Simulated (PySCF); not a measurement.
# C4N4NiO4 ([Ni(NCO)4]2-): the cost of one run

Computed with PySCF 2.14.0 and routines of our own; the level stands in each step. Atoms count from 0.

## 1. The system as given

13 atoms, charge -2, states of the metal's open shell are computed; geometry from: model start, shaken.

## 2. Relaxing the molecule at PBE0-D3(BJ)/def2-SVP

What the job is given:

```
{"job": {"xc": "PBE0", "basis": "def2-SVP", "d3": "d3bj", "grid": 1, "maxiter": 45, "solvent": "water", "kind": "geom"}, "charge": -2, "metal": "Ni", "open_shell": "d8"}
Ni     0.000020     0.004480    -0.004110
N      1.106700     1.113240     1.105190
C      1.808010     1.827210     1.799720
O      2.490620     2.507270     2.505280
N     -1.118480    -1.134020     1.119620
C     -1.796680    -1.827270     1.800240
O     -2.528440    -2.519270     2.472300
N     -1.123590     1.101050    -1.115990
C     -1.804750     1.804300    -1.844860
O     -2.508010     2.499200    -2.498230
N      1.097110    -1.127230    -1.134740
C      1.794970    -1.791190    -1.819220
O      2.499440    -2.486660    -2.508680
```

Launch:

```
OMP_NUM_THREADS=1 python lf_run.py task.json out
```

This one command runs all jobs of the session in turn.

Q: Estimate the wall time and peak memory of this first job on 1 thread of Intel Xeon Platinum 8488C, shared host.

About 17 min, with a peak of 1.4 GiB.
